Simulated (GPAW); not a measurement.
The system is Fe3Si.

```
Fe Si
1.0
     2.83564    0.00000    0.00000
     0.00000    2.83564    0.00000
     0.00000    0.00000    5.50704
Fe Si
3 1
Direct
  0.50000 0.50000 0.24224
  0.00000 0.00000 0.50000
  0.50000 0.50000 0.75777
  0.00000 0.00000 0.00000
```

Measurements of this composition are mostly on another form, of space group No. 225.

Base run:

- Program: GPAW 26.7.0
- Functional: PBEsol
- Potentials or basis: PAW data sets generated in the run's folder for this functional
- Cutoff: 600 eV
- Basis: pw
- k mesh: 7 × 7 × 4
- Occupations: fermi-dirac, width 0.05 eV
- Spin: collinear spin, ferromagnetic start
- Starting moments: [3.0, 3.0, 3.0, 0.0] μB

Its results: pressure -5.9 GPa; net moment 5.01 μB per cell; site moments Fe +1.25, +2.61; Si -0.05 μB; largest force 0.055 eV/Å.

The run is repeated on the same cell with these changes: hubbard terms from none to Fe d U = 1 eV. What comes out?

Pressure -2.2 GPa; net moment 5.75 μB per cell; site moments Fe +1.62, +2.75; Si -0.09 μB; largest force 0.051 eV/Å.

Caveats: the U is typed as a test and isn't derived for this compound (some runs).

Wall times with 4 atoms in the input: PBEsol band structure, 4 min; PBEsol+U band structure, 4.1 min. They ran on one thread of Arm Neoverse V1. The times give a sense of scale, and aren't a controlled comparison. The hosts were shared, so the times are rough.
